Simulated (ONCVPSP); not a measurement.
# An ONCV potential for gallium, from input to tests

Aim: build the potential from the settings below, then test how well it stands in for the atom: other configurations, scattering, ghost states and the plane-wave cutoff that it needs.

The numbers are computed with ONCVPSP 4.0.1.1 (patched build) (PBEsol, scalar-relativistic, spin-unpolarised reference atom).

## 1. The atom and the settings

The settings as typed:

| Property | Result |
| --- | --- |
| element | gallium (Ga, Z = 31) |
| type | optimised norm-conserving Vanderbilt (ONCV) |
| frozen core | [Ne] |
| valence charge | 21 |
| reference configuration | 3s2 3p6 3d10 4s2 4p1 |
| partial waves | 3s+4s: rc 1.15 bohr, ncon 3, nbas 8, qcut 10.1 1/bohr, 2 projectors; 3p+4p: rc 1.15 bohr, ncon 4, nbas 7, qcut 14 1/bohr, 2 projectors; 3d: rc 1.05 bohr, ncon 4, nbas 9, qcut 15.3 1/bohr, local; f scattering state at 0.25 Ha: rc 1.25 bohr, ncon 4, nbas 8, qcut 8.7 1/bohr, 3 projectors, debl 0.8 Ha |
| local potential | the d channel |
| core correction | Teter function, fcfact 3.75, rcfact 1.4 |

The outer shells as boxes (Hund's rule for the drawing; the calculation is spin-unpolarised):

```
[Ne] core
3s [↑↓]
3p [↑↓][↑↓][↑↓]
3d [↑↓][↑↓][↑↓][↑↓][↑↓]
4s [↑↓]
4p [↑ ][  ][  ]
```

An earlier all-electron run gives the scale for the radii.

All-electron outer shells of the reference configuration (PBEsol, scalar-relativistic, ld1.x):

| shell | level (eV) | outermost node (bohr) | outermost maximum (bohr) |
| --- | --- | --- | --- |
| 2s | -1261.21 | 0.07 | 0.18 |
| 2p | -1098.23 | – | 0.15 |
| 3s | -147.78 | 0.27 | 0.56 |
| 3p | -98.68 | 0.24 | 0.56 |
| 3d | -19.16 | – | 0.53 |
| 4s | -8.96 | 0.81 | 1.90 |
| 4p | -2.57 | 0.87 | 2.53 |

## 2. The generation run

Contents of Ga.dat:

```
# ATOM AND REFERENCE CONFIGURATION
# atsym  z   nc   nv     iexc    psfile
  Ga 31.00    3    5  -116133      upf
#
#   n    l    f
    1    0    2.00
    2    0    2.00
    2    1    6.00
    3    0    2.00
    3    1    6.00
    3    2   10.00
    4    0    2.00
    4    1    1.00
#
# PSEUDOPOTENTIAL AND OPTIMIZATION
# lmax
    3
#
#   l,   rc,      ep,       ncon, nbas, qcut
    0    1.15    0.00    3    8   10.10
    1    1.15    0.00    4    7   14.00
    2    1.05    0.00    4    9   15.30
    3    1.25    0.25    4    8    8.70
#
# LOCAL POTENTIAL
# lloc, lpopt,  rc(5),   dvloc0
    2    5    1.05    0.00
#
# VANDERBILT-KLEINMAN-BYLANDER PROJECTORs
# l, nproj, debl
    0    2    2.50
    1    2    0.50
    2    0    2.10
    3    3    0.80
#
# MODEL CORE CHARGE
# icmod, fcfact, rcfact
    3    3.75    1.40
#
# LOG DERIVATIVE ANALYSIS
# epsh1, epsh2, depsh
   -7.00    5.00    0.04
#
# OUTPUT GRID
# rlmax, drl
    6.00    0.01
#
# TEST CONFIGURATIONS
# ncnf
    4
# nvcnf
#   n    l    f
    5
    3    0    2.00
    3    1    6.00
    3    2   10.00
    4    0    2.00
    4    1    0.00
#
    5
    3    0    2.00
    3    1    6.00
    3    2   10.00
    4    0    1.00
    4    1    0.00
#
    5
    3    0    2.00
    3    1    6.00
    3    2   10.00
    4    0    0.00
    4    1    0.00
#
    5
    3    0    2.00
    3    1    6.00
    3    2    9.00
    4    0    2.00
    4    1    2.00
#
```

Launch:

```sh
$ oncvpsp.x < Ga.dat > Ga.out
```

What the program wrote to Ga.out (without the consistency checks and plot data):

```text
ONCVPSP  (Optimized Norm-Conservinng Vanderbilt PSeudopotential)
scalar-relativistic version 4.0.1.1, modified

#   n    l    f        energy (Ha)
    1    0    2.00    -3.7561965E+02
    2    0    2.00    -4.6348649E+01
    2    1    6.00    -4.0359209E+01
    3    0    2.00    -5.4307204E+00
    3    1    6.00    -3.6264969E+00
    3    2   10.00    -7.0419174E-01
    4    0    2.00    -3.2937413E-01
    4    1    1.00    -9.4479440E-02

Reference configufation results
  iterations    32
  all-electron total energy (Ha)   -1.94245904D+03

Begin loop to  construct optimized pseudo wave functions
and semi-local pseudopoentials for all angular momenta

Calculating optimized projector #   1

 for l=   0

    Fraction of norm inside rc  0.962505
    Optimizing pswf for qcut=  10.10 a_B^-1,  ecut=  51.04 Ha
    Residual kinetic energy error=  2.22D-06 Ha

    Energy error per electron        Cutoff
         Ha          eV             Ha
         0.01000     0.27211       14.88
         0.00100     0.02721       29.02
         0.00010     0.00272       39.47
         0.00001     0.00027       46.26

Calculating optimized projector #   2

 for l=   0

    Fraction of norm inside rc  0.054512
    Optimizing pswf for qcut=  10.10 a_B^-1,  ecut=  51.04 Ha
    Residual kinetic energy error=  3.13D-06 Ha

    Energy error per electron        Cutoff
         Ha          eV             Ha
         0.01000     0.27211       11.65
         0.00100     0.02721       26.14
         0.00010     0.00272       39.26
         0.00001     0.00027       47.15

Calculating optimized projector #   1

 for l=   1

    Fraction of norm inside rc  0.939318
    Optimizing pswf for qcut=  14.01 a_B^-1,  ecut=  98.20 Ha
    Residual kinetic energy error=  2.60D-08 Ha

    Energy error per electron        Cutoff
         Ha          eV             Ha
         0.01000     0.27211       45.30
         0.00100     0.02721       57.57
         0.00010     0.00272       68.13
         0.00001     0.00027       77.58

Calculating optimized projector #   2

 for l=   1

    Fraction of norm inside rc  0.019721
    Optimizing pswf for qcut=  14.01 a_B^-1,  ecut=  98.20 Ha
    Residual kinetic energy error=  5.13D-10 Ha

    Energy error per electron        Cutoff
         Ha          eV             Ha
         0.01000     0.27211       27.24
         0.00100     0.02721       41.04
         0.00010     0.00272       54.03
         0.00001     0.00027       65.32

Calculating optimized projector #   1

 for l=   2

    Fraction of norm inside rc  0.769344
    Optimizing pswf for qcut=  15.30 a_B^-1,  ecut= 117.08 Ha
    Residual kinetic energy error=  3.03D-06 Ha

    Energy error per electron        Cutoff
         Ha          eV             Ha
         0.01000     0.27211       79.12
         0.00100     0.02721       92.67
         0.00010     0.00272      103.42
         0.00001     0.00027      111.74

   Wellstate for l =  3  n =  4
     eigenvalue =   0.2500
     asymptotic potential =   0.7500
     half-point radius = 11.6651

   Wellstate for l =  3  n =  5
     eigenvalue =   1.0500
     asymptotic potential =   1.5500
     half-point radius =  6.2551

   Wellstate for l =  3  n =  6
     eigenvalue =   1.8500
     asymptotic potential =   2.3500
     half-point radius =  5.7780

Calculating optimized projector #   1

 for l=   3

    Fraction of norm inside rc  0.000047
    Optimizing pswf for qcut=   8.71 a_B^-1,  ecut=  37.94 Ha
    Residual kinetic energy error=  4.20D-08 Ha

    Energy error per electron        Cutoff
         Ha          eV             Ha
         0.01000     0.27211        0.64
         0.00100     0.02721        1.35
         0.00010     0.00272        3.71
         0.00001     0.00027       11.49

Calculating optimized projector #   2

 for l=   3

    Fraction of norm inside rc  0.003857
    Optimizing pswf for qcut=   8.71 a_B^-1,  ecut=  37.94 Ha
    Residual kinetic energy error=  4.89D-06 Ha

    Energy error per electron        Cutoff
         Ha          eV             Ha
         0.01000     0.27211        4.10
         0.00100     0.02721       12.24
         0.00010     0.00272       24.63
         0.00001     0.00027       35.06

Calculating optimized projector #   3

 for l=   3

    Fraction of norm inside rc  0.014048
    Optimizing pswf for qcut=   8.71 a_B^-1,  ecut=  37.94 Ha
    Residual kinetic energy error=  3.05D-05 Ha

    Energy error per electron        Cutoff
         Ha          eV             Ha
         0.01000     0.27211        9.22
         0.00100     0.02721       21.40
         0.00010     0.00272       32.97
         0.00001     0.00027       42.92

Construct Vanderbilt / Kleinmman-Bylander projectors

B matrix Hermiticity error, ll=   0
   1   2    7.5827E-04

  Orthonormal projector coefficients -9.4289E+01  1.7427E+01

B matrix Hermiticity error, ll=   1
   1   2    3.1692E-04

  Orthonormal projector coefficients  1.1315E+01 -4.1462E+00

B matrix Hermiticity error, ll=   3
   1   2    5.4282E-08
   1   3   -2.3449E-07
   2   3    1.1878E-06

  Orthonormal projector coefficients -1.3541E+02 -3.3314E+01 -3.3977E+00

Model core correction analysis
  based on d2Exc/dn_idn_j

d2excae - all-electron derivatives

   -4.425383D-02   -4.147870D-02   -3.241820D-02   -2.260987D-03
   -8.957859D-04
   -4.147883D-02   -4.022427D-02   -3.200092D-02   -2.684388D-03
   -1.029348D-03
   -3.241849D-02   -3.200109D-02   -3.043060D-02   -6.147932D-03
   -2.484510D-03
   -2.260935D-03   -2.684272D-03   -6.147153D-03   -3.283828D-02
   -2.472083D-02
   -8.957929D-04   -1.029343D-03   -2.484224D-03   -2.471605D-02
   -2.958694D-02

d2excps - pseudofunction derivatives with no core correction

   -5.533427D-02   -4.347061D-02   -3.490547D-02   -3.283083D-03
   -1.065615D-03
   -4.347186D-02   -4.166161D-02   -3.561073D-02   -2.840219D-03
   -1.098347D-03
   -3.490582D-02   -3.561085D-02   -3.252709D-02   -6.164506D-03
   -2.556798D-03
   -3.283703D-03   -2.840105D-03   -6.163728D-03   -3.291141D-02
   -2.472864D-02
   -1.065671D-03   -1.098343D-03   -2.556514D-03   -2.472386D-02
   -2.958915D-02

rms 2nd derivative error    2.667092E-03

rmatch, rhocmatch    0.3196  108.2310

Teter function model core charge with specified parameters

d2excps - pseudofunction derivatives with core correction

   -4.161304D-02   -3.903736D-02   -3.293259D-02   -2.287363D-03
   -9.075004D-04
   -3.903733D-02   -3.913126D-02   -3.417353D-02   -2.534000D-03
   -1.010000D-03
   -3.293264D-02   -3.417361D-02   -3.160134D-02   -6.032688D-03
   -2.507025D-03
   -2.287298D-03   -2.533874D-03   -6.031907D-03   -3.283906D-02
   -2.471778D-02
   -9.075012D-04   -1.009992D-03   -2.506740D-03   -2.471300D-02
   -2.958611D-02

rms 2nd derivative error    1.122575E-03

Pseudoatom total energy -257.105619

Diagnostic tests using Vanderbilt-Kleinman-Bylander pseudopotentials
  1 or more projectors used as specified by nproj input data

   l    rcore       rmatch      e in        delta e   norm test  slope test

   0   1.1567361   1.1918571  -5.4307204   0.0000272   1.0001751   1.0001506
   0   1.1567361   1.1918571  -0.3293741   0.0000135   1.0000718   1.0000412

   1   1.1567361   1.1918571  -3.6264969  -0.0000089   1.0003177   1.0003186
   1   1.1567361   1.1918571  -0.0944794   0.0000067   1.0000741   1.0000667

   2   1.0511546   1.0830699  -0.7041917  -0.0000091   0.9999966   1.0000196

   3   1.2502821   1.2882434   0.2500000   0.0000721   1.0000625   1.0000625
   3   1.2502821   1.2882434   1.0500000   0.0000906   1.0000828   1.0000828
   3   1.2502821   1.2882434   1.8500000   0.0001111   1.0001068   1.0001068

 Testing for bound ghosts
   n   l    E NL Schr. Eq   E Basis Diag.   E Cutoff

       0                      -87.876328    197.64  WARNING - GHOST(-)
   1   0       -5.430693       -5.430704    197.64
   2   0       -0.329361       -0.188106    197.64

   2   1       -3.626506       -3.626492    167.40
   3   1       -0.094473        0.198523    167.40

       3                       -7.923751    312.62  WARNING - GHOST(-)

 Testing for highly-localized positive-energy ghosts
       l    <radius>/rc     E Basis Diag.   E Cutoff

Test configuration 0

   n   l     f        eae           eps        diff
   1   0  2.0000 -375.61965393
   2   0  2.0000  -46.34864928
   2   1  6.0000  -40.35920948
   3   0  2.0000   -5.43072042   -5.43069320    2.72D-05
   3   1  6.0000   -3.62649692   -3.62650581   -8.89D-06
   3   2 10.0000   -0.70419174   -0.70420084   -9.10D-06
   4   0  2.0000   -0.32937413   -0.32936058    1.35D-05
   4   1  1.0000   -0.09447944   -0.09447275    6.69D-06

    Total energies and differences
      AE_ref= -1.94245904D+03  AE_tst= -1.94245904D+03  dif=  0.00D+00
      PS_ref= -2.57105619D+02  PS_tst= -2.57105619D+02  dif=  1.14D-13
      PSP excitation error= -1.14D-13

Test configuration 1

   n   l     f        eae           eps        diff
   1   0  2.0000 -375.92733777
   2   0  2.0000  -46.65355864
   2   1  6.0000  -40.66447422
   3   0  2.0000   -5.73608184   -5.73586170    2.20D-04
   3   1  6.0000   -3.93199529   -3.93189630    9.90D-05
   3   2 10.0000   -1.00907077   -1.00912184   -5.11D-05
   4   0  2.0000   -0.60131681   -0.60128441    3.24D-05

    Total energies and differences
      AE_ref= -1.94245904D+03  AE_tst= -1.94225032D+03  dif=  2.09D-01
      PS_ref= -2.57105619D+02  PS_tst= -2.56896876D+02  dif=  2.09D-01
      PSP excitation error= -1.55D-05

Test configuration 2

   n   l     f        eae           eps        diff
   1   0  2.0000 -376.37605627
   2   0  2.0000  -47.09223196
   2   1  6.0000  -41.10399110
   3   0  2.0000   -6.17882276   -6.17931643   -4.94D-04
   3   1  6.0000   -4.37474556   -4.37487166   -1.26D-04
   3   2 10.0000   -1.44746884   -1.44796279   -4.94D-04
   4   0  1.0000   -0.95668758   -0.95664254    4.50D-05

    Total energies and differences
      AE_ref= -1.94245904D+03  AE_tst= -1.94147356D+03  dif=  9.85D-01
      PS_ref= -2.57105619D+02  PS_tst= -2.56120078D+02  dif=  9.86D-01
      PSP excitation error= -5.90D-05

Test configuration 3

psatom: WARNING lschvkbb convergence error n,l,iter=   3   1   4
ea(ii),et,emin,emax -1.028569E-01 -1.131426E-01 -1.131426E-01 -1.131426E-01
run_config: WARNING for fully non-local PS atom, stg. 1
 WARNING no output for configuration 4

Test configuration 4

   n   l     f        eae           eps        diff
   1   0  2.0000 -376.00189448
   2   0  2.0000  -46.76644999
   2   1  6.0000  -40.77367014
   3   0  2.0000   -5.79189883   -5.79986545   -7.97D-03
   3   1  6.0000   -3.97985684   -3.98497006   -5.11D-03
   3   2  9.0000   -1.03138358   -1.03186176   -4.78D-04
   4   0  2.0000   -0.41755712   -0.41781738   -2.60D-04
   4   1  2.0000   -0.14290793   -0.14292929   -2.14D-05

    Total energies and differences
      AE_ref= -1.94245904D+03  AE_tst= -1.94171226D+03  dif=  7.47D-01
      PS_ref= -2.57105619D+02  PS_tst= -2.56358292D+02  dif=  7.47D-01
      PSP excitation error= -5.40D-04
```

Wall time 7.6 s (1 thread of Neoverse-N1, shared host).

All-electron and pseudo partial waves u(r) = r·R(r), from the program's wave files:

| r (bohr) | 3p AE | 3p PS | 3s AE | 3s PS |
| --- | --- | --- | --- | --- |
| 0.062 | -0.4889 | 0.0445 | 0.0145 | 0.2252 |
| 0.125 | -0.6858 | 0.1731 | -0.6847 | 0.4459 |
| 0.188 | -0.3947 | 0.3647 | -0.6278 | 0.6508 |
| 0.250 | 0.0810 | 0.5859 | -0.1499 | 0.8299 |
| 0.312 | 0.5424 | 0.8083 | 0.4035 | 0.9806 |
| 0.375 | 0.9068 | 1.0071 | 0.8667 | 1.1002 |
| 0.438 | 1.1456 | 1.1579 | 1.1758 | 1.1831 |
| 0.500 | 1.2696 | 1.2490 | 1.3358 | 1.2275 |
| 0.562 | 1.3087 | 1.2836 | 1.3842 | 1.2364 |
| 0.625 | 1.2862 | 1.2677 | 1.3526 | 1.2118 |
| 0.688 | 1.2230 | 1.2123 | 1.2699 | 1.1579 |
| 0.750 | 1.1372 | 1.1320 | 1.1608 | 1.0824 |
| 0.812 | 1.0397 | 1.0374 | 1.0400 | 0.9911 |
| 0.875 | 0.9367 | 0.9357 | 0.9155 | 0.8891 |
| 0.938 | 0.8353 | 0.8348 | 0.7961 | 0.7841 |
| 1.000 | 0.7404 | 0.7401 | 0.6873 | 0.6830 |
| 1.062 | 0.6522 | 0.6519 | 0.5889 | 0.5880 |
| 1.125 | 0.5702 | 0.5701 | 0.5002 | 0.5001 |
| 1.188 | 0.4965 | 0.4963 | 0.4226 | 0.4225 |
| 1.250 | 0.4316 | 0.4315 | 0.3565 | 0.3564 |
| 1.312 | 0.3742 | 0.3741 | 0.2996 | 0.2996 |
| 1.375 | 0.3228 | 0.3227 | 0.2504 | 0.2503 |
| 1.438 | 0.2780 | 0.2779 | 0.2087 | 0.2087 |
| 1.500 | 0.2394 | 0.2393 | 0.1740 | 0.1740 |
| 1.562 | 0.2059 | 0.2059 | 0.1449 | 0.1449 |
| 1.625 | 0.1764 | 0.1764 | 0.1200 | 0.1200 |

Densities times 4π (e/bohr³); a dash where the program caps the true core:

```csv
r (bohr),pseudo valence,true core,model core
0.062,31.67,–,381.9
0.188,59.11,–,230
0.312,102.8,125.3,80.36
0.438,116.6,11.17,13.43
0.562,88.1,0.963,0.7007
0.688,50.96,0.078,0.001858
0.812,26.88,0.006556,0.003392
0.938,14.13,0.0005372,0.0002382
1.062,7.792,4.687e-05,9.512e-05
1.188,4.453,3.999e-06,3.647e-05
1.312,2.724,3.973e-07,3.229e-06
1.438,1.768,0,0
1.562,1.227,0,0
```

## 3. Transferability, from the output's test configurations

1 test gave no usable energy difference (3s2 3p6 3d10 4s0 4p0).

The tests as a table, with energies relative to 3s2 3p6 3d10 4s2 4p1.

```csv
valence configuration,charge,ΔE all-electron (eV),error AE − PS (meV)
3s2 3p6 3d10 4s2 4p0,+1,5.680,-0.4
3s2 3p6 3d10 4s1 4p0,+2,26.816,-1.6
3s2 3p6 3d9 4s2 4p2,0,20.321,-15
```

## 4. Scattering by logarithmic derivatives

Taken from the files of the generation run. The phase is arctan(r·R′/R) of the radial function R, unwrapped, with energies in Ha. A pole is an energy at which the radial function vanishes at the test radius. The pseudo phase is shifted by a multiple of π to meet the all-electron one at the reference energy. Levels narrower than the energy grid can be missing from the poles. The last column is the largest difference on the grid between −0.5 and +0.5 Ha.

| channel | radius (bohr) | reference (Ha) | poles AE | poles PS | window around the reference with phases within 0.05 rad (Ha) | largest difference near zero (rad) |
| --- | --- | --- | --- | --- | --- | --- |
| s | 1.17 | -0.33 | -4.83 | -4.83 | the whole range | 0.001 |
| p | 1.17 | -0.09 | -2.89 | -2.89 | the whole range | 0.000 |
| d | 1.06 | -0.70 | 0.70 | 0.82 | -1.9 to 1.9 | 0.013 |
| f | 1.27 | 0.25 | none | none | the whole range | 0.000 |

Phases (rad) along the scan:

| E (Ha) | d AE | d PS | f AE | f PS |
| --- | --- | --- | --- | --- |
| -6.96 | 1.218 | 1.230 | 1.347 | 1.347 |
| -6.32 | 1.191 | 1.204 | 1.337 | 1.337 |
| -5.68 | 1.156 | 1.172 | 1.326 | 1.326 |
| -5.04 | 1.110 | 1.129 | 1.313 | 1.313 |
| -4.40 | 1.047 | 1.070 | 1.299 | 1.299 |
| -3.76 | 0.953 | 0.983 | 1.282 | 1.282 |
| -3.12 | 0.798 | 0.837 | 1.263 | 1.263 |
| -2.48 | 0.506 | 0.557 | 1.239 | 1.239 |
| -1.84 | -0.071 | -0.024 | 1.210 | 1.210 |
| -1.20 | -0.785 | -0.776 | 1.173 | 1.173 |
| -0.56 | -1.214 | -1.213 | 1.125 | 1.125 |
| 0.08 | -1.437 | -1.429 | 1.060 | 1.060 |
| 0.72 | -1.575 | -1.556 | 0.969 | 0.969 |
| 1.36 | -1.677 | -1.644 | 0.830 | 0.830 |
| 2.00 | -1.767 | -1.714 | 0.607 | 0.607 |
| 2.64 | -1.858 | -1.778 | 0.243 | 0.243 |
| 3.28 | -1.965 | -1.842 | -0.256 | -0.256 |
| 3.92 | -2.106 | -1.913 | -0.708 | -0.708 |
| 4.56 | -2.313 | -1.996 | -1.004 | -1.004 |

## 5. Plane-wave cutoff and ghosts

Read off the output, the cutoffs (Ha) at which the residual kinetic energy of the hardest occupied pseudo-wave falls to 1 and 0.1 mHa per electron: 93 Ha and 103 Ha.

The program's own ghost test: GHOST(-) flagged for s at -2391.2 eV, f at -215.6 eV; no localised positive-energy state flagged.

Cutoff (Ha) at which the first wave of each channel reaches a given error (Ha per electron):

| error | s | p | d | f |
| --- | --- | --- | --- | --- |
| 1.0e-02 | 14.9 | 45.3 | 79.1 | 0.6 |
| 3.2e-03 | 17.4 | 51.6 | 86.7 | 0.9 |
| 1.0e-03 | 29.0 | 57.6 | 92.7 | 1.3 |
| 3.2e-04 | 35.1 | 63.2 | 98.8 | 2.1 |
| 1.0e-04 | 39.5 | 68.1 | 103.4 | 3.7 |
| 3.2e-05 | 42.8 | 73.2 | 107.5 | 6.7 |
| 1.0e-05 | 46.3 | 77.6 | 111.7 | 11.5 |

## 6. Results

```
                                                quantity                                               value
  cutoffs for 1 and 0.1 mHa per electron, occupied waves                                    93 Ha and 103 Ha
                                            bound ghosts                   s at -2391.24 eV, f at -215.62 eV
                                          GHOST(+) flags                                  none at low energy
                            largest test error (AE − PS)  -15 meV, for 3s2 3p6 3d9 4s2 4p2 (1 test unsolved)
largest phase difference near zero energy, channels read                                           0.013 rad
 rms error of d²Exc/dn², without and with the model core                                   2.67 and 1.12 mHa
```

It has a bound ghost (s, f), a state that the atom doesn't have, and that rules the file out. The worst unpolarised test, 3s2 3p6 3d9 4s2 4p2, is off by 15 meV on 20.3 eV; by total energies transferability rates as good where solved. Atomic tests can pass in spite of a ghost, since they solve only for the levels asked. Of the tests 1 gave no usable energy difference, which is a warning in itself. It counts as very hard, with 93 Ha needed at the looser tolerance. At the looser tolerance the 3d wave is the slowest; 3p needs 58 Ha. Near zero energy the phases of the channels with partial waves agree within 0.013 rad. These are tests on the free atom; a crystal test is still owed.
